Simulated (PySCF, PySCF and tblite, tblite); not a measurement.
# C5H10N2: a scan of pyramidal angle, part 3 of 4

PySCF and tblite. Atoms count from 0.

## (14) Couplings, coordinate held at -40.5: B3LYP/pcJ-1+6-31G*

What the job is given:

```
{"job": {"kind": "j", "xc": "B3LYP", "basis": {"default": "6-31G*", "H": "pcJ-1", "N": "pcJ-1"}, "nuclei": ["H", "N"], "every": 2, "pop": false}, "charge": 0, "multiplicity": 1}
C      1.941487     0.241999    -1.782349
N      1.330334    -0.284774    -0.823185
C      0.955332     0.473479     0.287075
C      0.907473    -0.250199     1.612761
C     -0.368525     0.149210     0.955338
N     -1.197065    -0.884106     0.388118
C     -2.080221    -0.285680    -0.610337
H      2.224796     1.301141    -1.831611
H      2.214279    -0.381066    -2.619888
H      1.257250     1.526842     0.294237
H      1.153476    -1.298552     1.570539
H      1.241514     0.271695     2.495822
H     -0.894659     1.017774     1.362087
H     -1.817557    -1.148574     1.154965
H     -2.772208    -1.044907    -0.970347
H     -1.473216     0.055423    -1.448508
H     -2.654001     0.567653    -0.222677
```

Output:

```text
coarse grid: 13760 points
cycle   1  E = -305.9613414747  dE =  9.423e-01  |g| = 4.771e-01  |ddm| = 3.465e+00
cycle   2  E = -305.9032008511  dE =  5.814e-02  |g| = 7.015e-01  |ddm| = 1.252e+00
cycle   3  E = -306.0162885036  dE = -1.131e-01  |g| = 1.528e-01  |ddm| = 7.857e-01
cycle   4  E = -306.0208817805  dE = -4.593e-03  |g| = 5.085e-02  |ddm| = 1.320e-01
cycle   5  E = -306.0214271377  dE = -5.454e-04  |g| = 1.269e-02  |ddm| = 4.074e-02
cycle   6  E = -306.0214570059  dE = -2.987e-05  |g| = 4.050e-03  |ddm| = 1.241e-02
cycle   7  E = -306.0214602873  dE = -3.281e-06  |g| = 5.307e-04  |ddm| = 3.298e-03
final grid: 131744 points
cycle   8  E = -305.9950143100  dE = -5.652e-05  |g| = 6.901e-03  |ddm| = 2.453e-02
cycle   9  E = -305.9950086742  dE =  5.636e-06  |g| = 8.384e-03  |ddm| = 1.454e-02
cycle  10  E = -305.9950260762  dE = -1.740e-05  |g| = 1.828e-03  |ddm| = 8.830e-03
cycle  11  E = -305.9950267877  dE = -7.115e-07  |g| = 4.566e-04  |ddm| = 1.612e-03
cycle  12  E = -305.9950268292  dE = -4.147e-08  |g| = 1.255e-04  |ddm| = 3.451e-04
cycle  13  E = -305.9950268326  dE = -3.379e-09  |g| = 2.424e-05  |ddm| = 1.251e-04
cycle  14  E = -305.9950268327  dE = -1.212e-10  |g| = 6.569e-06  |ddm| = 2.523e-05
converged SCF energy = -305.9950268327

Indirect spin-spin couplings (Hz)
  i      j    bonds     total        FC       PSO       DSO        SD
  1 N    5 N    3      2.161     2.180    -0.046     0.012     0.015
  1 N    7 H    2      4.289     2.574     1.513     0.257    -0.054
  1 N    8 H    2    -11.524   -13.012     1.442     0.200    -0.155
  1 N    9 H    2      0.924     0.492     0.304     0.116     0.012
  1 N   10 H    3     -3.624    -3.702     0.185    -0.097    -0.010
  1 N   11 H    3     -1.736    -1.892     0.018     0.158    -0.020
  1 N   12 H    3      0.098    -0.029    -0.000     0.156    -0.028
  5 N    9 H    3      0.113     0.029    -0.071     0.161    -0.006
  5 N   10 H    3     -3.650    -3.654     0.052    -0.073     0.025
  5 N   11 H    3     -2.063    -2.162    -0.061     0.164    -0.004
  5 N   12 H    2      0.496     0.457    -0.094     0.104     0.029
  5 N   13 H    1    -59.228   -55.791    -2.981    -0.372    -0.085
  5 N   14 H    2     -3.130    -3.069    -0.135     0.064     0.010
  5 N   15 H    2     -1.919    -1.792    -0.158     0.038    -0.007
  5 N   16 H    2      0.243     0.296    -0.199     0.111     0.034
  7 H    8 H    2     17.060    17.967     2.476    -3.383         -
  7 H    9 H    4      0.540     0.116    -1.296     1.720         -
  7 H   10 H    5     -0.232     0.103     0.865    -1.201         -
  7 H   11 H    5     -0.561    -0.305     0.548    -0.804         -
  7 H   12 H    5     -0.520    -0.309     0.446    -0.657         -
  7 H   13 H    6     -0.332    -0.097     1.145    -1.379         -
  7 H   14 H    7     -0.205     0.023     0.598    -0.826         -
  8 H    9 H    4     -1.564    -0.893     1.220    -1.891         -
  8 H   11 H    5     -0.672    -0.297     0.963    -1.338         -
  8 H   12 H    5     -0.631    -0.256     0.987    -1.362         -
  8 H   13 H    6     -0.297    -0.116     1.070    -1.251         -
  8 H   16 H    7     -0.215     0.005     0.591    -0.811         -
  9 H   10 H    3      3.594     4.428     1.808    -2.642         -
  9 H   11 H    3      7.658     7.655     0.145    -0.142         -
  9 H   12 H    3      7.010     6.869    -0.205     0.345         -
  9 H   14 H    5     -0.366     0.005     0.978    -1.348         -
 10 H   11 H    2     -6.552    -5.815     2.248    -2.986         -
 10 H   12 H    3      4.649     5.533     1.837    -2.721         -
 10 H   14 H    5     -0.306    -0.144     0.771    -0.932         -
 10 H   15 H    5     -0.197    -0.007     0.692    -0.882         -
 10 H   16 H    5     -0.246     0.060     1.007    -1.313         -
 11 H   12 H    3      7.381     7.407     0.171    -0.197         -
 11 H   13 H    4     -0.713    -0.373     0.721    -1.061         -
 11 H   15 H    5     -0.208     0.138     0.971    -1.317         -
 11 H   16 H    5     -0.311    -0.053     0.703    -0.961         -
 12 H   13 H    3      2.585     2.659     0.195    -0.269         -
 12 H   14 H    4     -0.855    -0.394     1.172    -1.632         -
 12 H   15 H    4      0.236     0.419     0.325    -0.508         -
 12 H   16 H    4      0.573     0.121    -1.237     1.690         -
 13 H   14 H    3      2.985     3.076     0.415    -0.506         -
 13 H   15 H    3     14.791    15.335     2.994    -3.538         -
 13 H   16 H    3      2.967     3.082     0.301    -0.415         -
 14 H   15 H    2    -14.824   -14.139     1.804    -2.489         -
 14 H   16 H    2    -10.885   -10.187     1.896    -2.594         -
 15 H   16 H    2    -11.061   -10.450     1.724    -2.334         -
```

Wall time 35 s (1 thread of AMD EPYC 7B13, shared host); peak memory 0.97 GiB.

This run: HOMO -6.20 eV, LUMO -0.06 eV; dipole 2.02 D.

## (15) Couplings, coordinate held at 0.8: B3LYP/pcJ-1+6-31G*

What the job is given:

```
{"job": {"kind": "j", "xc": "B3LYP", "basis": {"default": "6-31G*", "H": "pcJ-1", "N": "pcJ-1"}, "nuclei": ["H", "N"], "every": 2, "pop": false}, "charge": 0, "multiplicity": 1}
C      2.088339     0.205280    -1.727448
N      1.447360    -0.286655    -0.763717
C      1.059808     0.496001     0.315835
C      0.833778    -0.215627     1.632794
C     -0.361867     0.248261     0.887102
N     -1.239742    -0.666498     0.302780
C     -2.334137    -0.240857    -0.516852
H      2.404638     1.252873    -1.788780
H      2.348437    -0.439230    -2.552589
H      1.426296     1.526651     0.352347
H      1.032496    -1.276291     1.627897
H      1.125574     0.292682     2.538523
H     -0.854229     1.156143     1.230620
H     -1.084950    -1.644685     0.445255
H     -3.106889    -1.007815    -0.525655
H     -2.030674    -0.043988    -1.555708
H     -2.764670     0.679153    -0.111942
```

Output:

```text
coarse grid: 13760 points
cycle   1  E = -305.9607694653  dE =  9.864e-01  |g| = 4.682e-01  |ddm| = 3.518e+00
cycle   2  E = -305.9103259384  dE =  5.044e-02  |g| = 6.739e-01  |ddm| = 1.117e+00
cycle   3  E = -306.0138022884  dE = -1.035e-01  |g| = 1.459e-01  |ddm| = 7.115e-01
cycle   4  E = -306.0180929779  dE = -4.291e-03  |g| = 4.843e-02  |ddm| = 1.310e-01
cycle   5  E = -306.0185740017  dE = -4.810e-04  |g| = 1.389e-02  |ddm| = 4.199e-02
cycle   6  E = -306.0186140738  dE = -4.007e-05  |g| = 3.198e-03  |ddm| = 1.441e-02
cycle   7  E = -306.0186161318  dE = -2.058e-06  |g| = 6.186e-04  |ddm| = 3.068e-03
final grid: 131744 points
cycle   8  E = -305.9919536932  dE = -5.545e-05  |g| = 6.825e-03  |ddm| = 2.479e-02
cycle   9  E = -305.9919482343  dE =  5.459e-06  |g| = 8.321e-03  |ddm| = 1.476e-02
cycle  10  E = -305.9919652306  dE = -1.700e-05  |g| = 1.762e-03  |ddm| = 8.750e-03
cycle  11  E = -305.9919658998  dE = -6.692e-07  |g| = 4.457e-04  |ddm| = 1.573e-03
cycle  12  E = -305.9919659379  dE = -3.808e-08  |g| = 1.528e-04  |ddm| = 3.572e-04
cycle  13  E = -305.9919659429  dE = -5.013e-09  |g| = 1.832e-05  |ddm| = 1.409e-04
cycle  14  E = -305.9919659429  dE = -6.037e-11  |g| = 7.521e-06  |ddm| = 2.093e-05
converged SCF energy = -305.9919659429

Indirect spin-spin couplings (Hz)
  i      j    bonds     total        FC       PSO       DSO        SD
  1 N    5 N    3      0.801     0.845    -0.071     0.010     0.018
  1 N    7 H    2      4.287     2.596     1.492     0.256    -0.057
  1 N    8 H    2    -10.964   -12.440     1.426     0.200    -0.151
  1 N    9 H    2      0.988     0.512     0.341     0.124     0.010
  1 N   10 H    3     -3.617    -3.718     0.205    -0.090    -0.014
  1 N   11 H    3     -2.124    -2.294     0.029     0.161    -0.020
  1 N   12 H    3      0.042    -0.065    -0.018     0.153    -0.028
  5 N    9 H    3     -0.147    -0.262    -0.049     0.156     0.008
  5 N   10 H    3     -4.400    -4.308    -0.093    -0.045     0.045
  5 N   11 H    3     -2.328    -2.398    -0.075     0.164    -0.019
  5 N   12 H    2     -2.620    -2.622    -0.055     0.061    -0.004
  5 N   13 H    1   -103.246   -99.503    -2.875    -0.460    -0.408
  5 N   14 H    2      0.331     0.466    -0.202     0.068    -0.002
  5 N   15 H    2     -0.485    -0.454    -0.143     0.074     0.038
  5 N   16 H    2      0.584     0.756    -0.222     0.062    -0.011
  7 H    8 H    2     16.802    17.701     2.509    -3.408         -
  7 H    9 H    4      0.447     0.049    -1.237     1.635         -
  7 H   10 H    5     -0.259     0.082     0.885    -1.226         -
  7 H   11 H    5     -0.670    -0.405     0.585    -0.850         -
  7 H   12 H    5     -0.720    -0.531     0.419    -0.608         -
  7 H   13 H    6     -0.231     0.022     0.905    -1.158         -
  7 H   14 H    7     -0.244    -0.020     0.617    -0.841         -
  8 H    9 H    4     -1.608    -0.921     1.217    -1.903         -
  8 H   11 H    5     -0.821    -0.446     0.976    -1.351         -
  8 H   12 H    5     -0.827    -0.464     0.964    -1.327         -
  8 H   14 H    7     -0.172    -0.021     0.435    -0.587         -
  8 H   16 H    7     -0.194     0.001     0.538    -0.733         -
  9 H   10 H    3      3.293     4.097     1.814    -2.618         -
  9 H   11 H    3      7.378     7.334     0.171    -0.127         -
  9 H   12 H    3      5.502     5.339    -0.182     0.345         -
  9 H   14 H    5     -0.215     0.128     0.971    -1.313         -
  9 H   16 H    5     -0.167    -0.037     0.286    -0.416         -
 10 H   11 H    2     -7.790    -7.113     2.214    -2.891         -
 10 H   12 H    3      5.361     6.262     1.855    -2.757         -
 10 H   13 H    4      0.208    -0.224    -1.555     1.986         -
 10 H   14 H    5     -0.168    -0.031     0.681    -0.818         -
 10 H   15 H    5     -0.281    -0.073     0.755    -0.964         -
 10 H   16 H    5     -0.333    -0.047     0.943    -1.228         -
 11 H   12 H    3      9.363     9.388     0.181    -0.207         -
 11 H   13 H    4     -0.682    -0.227     0.988    -1.444         -
 11 H   14 H    5     -0.215     0.083     0.916    -1.214         -
 11 H   15 H    5     -0.583    -0.248     0.964    -1.300         -
 11 H   16 H    5     -0.405    -0.180     0.618    -0.843         -
 12 H   13 H    3      7.230     7.661     2.970    -3.401         -
 12 H   15 H    4      0.564     0.803     0.524    -0.763         -
 12 H   16 H    4      0.414    -0.094    -1.370     1.878         -
 13 H   14 H    3      6.663     6.600     0.320    -0.257         -
 13 H   15 H    3     -1.116    -0.812     1.899    -2.203         -
 13 H   16 H    3      8.310     8.697     3.061    -3.448         -
 14 H   15 H    2    -11.627   -10.961     1.914    -2.580         -
 14 H   16 H    2    -15.476   -14.762     1.875    -2.589         -
 15 H   16 H    2    -10.325    -9.713     1.811    -2.423         -
```

Wall time 33 s (1 thread of AMD EPYC 7B13, shared host); peak memory 0.98 GiB.

Key values: HOMO -5.07 eV, LUMO 0.04 eV; dipole 0.75 D.

## (16) Couplings, coordinate held at 40.7: B3LYP/pcJ-1+6-31G*

What the job is given:

```
{"job": {"kind": "j", "xc": "B3LYP", "basis": {"default": "6-31G*", "H": "pcJ-1", "N": "pcJ-1"}, "nuclei": ["H", "N"], "every": 2, "pop": false}, "charge": 0, "multiplicity": 1}
C      1.836122     0.096875    -1.744117
N      1.156862    -0.315537    -0.770917
C      0.888785     0.502295     0.327013
C      0.847404    -0.184457     1.677543
C     -0.432665     0.239480     1.052825
N     -1.358535    -0.744867     0.577189
C     -2.113606    -0.199217    -0.552451
H      2.271503     1.099171    -1.812347
H      2.004153    -0.575062    -2.571619
H      1.259263     1.530322     0.292357
H      1.072195    -1.239594     1.680409
H      1.227178     0.357670     2.528905
H     -0.930453     1.114272     1.458174
H     -0.757165    -1.452198     0.152509
H     -2.777336    -0.973918    -0.932395
H     -1.466181     0.147457    -1.365586
H     -2.720707     0.637499    -0.205127
```

Output:

```text
coarse grid: 13760 points
cycle   1  E = -305.9727724339  dE =  9.371e-01  |g| = 4.453e-01  |ddm| = 3.464e+00
cycle   2  E = -305.9383546860  dE =  3.442e-02  |g| = 5.999e-01  |ddm| = 1.009e+00
cycle   3  E = -306.0207364189  dE = -8.238e-02  |g| = 1.453e-01  |ddm| = 6.227e-01
cycle   4  E = -306.0248268996  dE = -4.090e-03  |g| = 5.132e-02  |ddm| = 1.334e-01
cycle   5  E = -306.0253734586  dE = -5.466e-04  |g| = 1.332e-02  |ddm| = 4.182e-02
cycle   6  E = -306.0254080264  dE = -3.457e-05  |g| = 4.224e-03  |ddm| = 1.381e-02
cycle   7  E = -306.0254118020  dE = -3.776e-06  |g| = 6.085e-04  |ddm| = 3.974e-03
final grid: 131744 points
cycle   8  E = -305.9987205614  dE = -6.078e-05  |g| = 7.129e-03  |ddm| = 2.842e-02
cycle   9  E = -305.9987155822  dE =  4.979e-06  |g| = 8.416e-03  |ddm| = 1.406e-02
cycle  10  E = -305.9987329818  dE = -1.740e-05  |g| = 1.884e-03  |ddm| = 8.462e-03
cycle  11  E = -305.9987337602  dE = -7.783e-07  |g| = 4.157e-04  |ddm| = 1.655e-03
cycle  12  E = -305.9987337940  dE = -3.380e-08  |g| = 1.193e-04  |ddm| = 3.085e-04
cycle  13  E = -305.9987337972  dE = -3.217e-09  |g| = 2.159e-05  |ddm| = 1.183e-04
cycle  14  E = -305.9987337973  dE = -1.005e-10  |g| = 6.379e-06  |ddm| = 2.609e-05
converged SCF energy = -305.9987337973

Indirect spin-spin couplings (Hz)
  i      j    bonds     total        FC       PSO       DSO        SD
  1 N    5 N    3      0.910     0.982    -0.100     0.007     0.021
  1 N    7 H    2      4.457     2.806     1.460     0.252    -0.062
  1 N    8 H    2    -10.482   -11.945     1.415     0.195    -0.147
  1 N    9 H    2      0.919     0.482     0.314     0.116     0.007
  1 N   10 H    3     -3.922    -3.989     0.145    -0.092     0.014
  1 N   11 H    3     -1.986    -2.132     0.009     0.160    -0.024
  1 N   12 H    3      0.013    -0.120    -0.006     0.158    -0.019
  1 N   13 H    4      1.016     1.069     0.247    -0.291    -0.009
  5 N    9 H    3      0.359     0.283    -0.079     0.174    -0.020
  5 N   10 H    3     -1.968    -1.920    -0.055    -0.040     0.047
  5 N   11 H    3     -2.166    -2.246    -0.079     0.164    -0.005
  5 N   12 H    2     -5.320    -5.306    -0.064     0.057    -0.007
  5 N   13 H    1    -60.766   -57.691    -2.601    -0.405    -0.069
  5 N   14 H    2     -3.597    -3.505    -0.164     0.058     0.013
  5 N   15 H    2     -0.105    -0.034    -0.204     0.091     0.042
  5 N   16 H    2     -1.855    -1.710    -0.191     0.057    -0.011
  7 H    8 H    2     16.427    17.332     2.508    -3.414         -
  7 H    9 H    4      0.508     0.110    -1.244     1.643         -
  7 H   10 H    5     -0.203     0.115     0.807    -1.124         -
  7 H   11 H    5     -0.671    -0.423     0.520    -0.769         -
  7 H   12 H    5     -0.623    -0.384     0.530    -0.769         -
  7 H   13 H    6     -0.556    -0.287     0.671    -0.940         -
  7 H   14 H    7     -0.235     0.010     0.626    -0.871         -
  7 H   16 H    7     -0.206    -0.033     0.424    -0.597         -
  8 H    9 H    4     -1.511    -0.835     1.215    -1.891         -
  8 H   11 H    5     -0.804    -0.425     0.968    -1.347         -
  8 H   12 H    5     -0.663    -0.285     1.000    -1.378         -
  8 H   13 H    6     -0.214    -0.162    -0.124     0.072         -
  8 H   16 H    7     -0.248    -0.015     0.602    -0.834         -
  9 H   10 H    3      2.931     3.732     1.789    -2.590         -
  9 H   11 H    3      7.812     7.781     0.142    -0.110         -
  9 H   12 H    3      6.037     5.960    -0.079     0.156         -
  9 H   13 H    4     -0.879    -0.315     1.220    -1.784         -
  9 H   14 H    5     -0.295     0.085     0.992    -1.371         -
  9 H   15 H    5      0.329     0.371    -0.057     0.015         -
 10 H   11 H    2     -7.984    -7.298     2.203    -2.889         -
 10 H   12 H    3      5.061     5.964     1.818    -2.721         -
 10 H   14 H    5     -0.263    -0.100     0.753    -0.916         -
 10 H   15 H    5     -0.174     0.024     0.698    -0.897         -
 10 H   16 H    5     -0.225     0.083     1.033    -1.341         -
 11 H   12 H    3      8.822     8.859     0.177    -0.214         -
 11 H   13 H    4     -0.803    -0.260     1.167    -1.710         -
 11 H   15 H    5     -0.275     0.070     0.969    -1.314         -
 11 H   16 H    5     -0.359    -0.092     0.752    -1.019         -
 12 H   13 H    3     12.606    13.209     2.852    -3.455         -
 12 H   14 H    4     -0.452     0.003     1.244    -1.699         -
 12 H   15 H    4      0.176     0.363     0.311    -0.498         -
 12 H   16 H    4      0.219    -0.167    -1.081     1.467         -
 13 H   14 H    3      2.580     2.661     0.293    -0.375         -
 13 H   15 H    3      3.685     3.740    -0.183     0.127         -
 13 H   16 H    3     14.158    14.706     2.897    -3.445         -
 14 H   15 H    2    -11.145   -10.470     1.786    -2.462         -
 14 H   16 H    2    -14.649   -13.950     1.886    -2.584         -
 15 H   16 H    2    -10.993   -10.374     1.717    -2.336         -
```

Wall time 33 s (1 thread of AMD EPYC 7B13, shared host); peak memory 0.97 GiB.

In short: HOMO -5.91 eV, LUMO -0.32 eV; dipole 2.12 D.

(Part 3 of 4 ends here.)
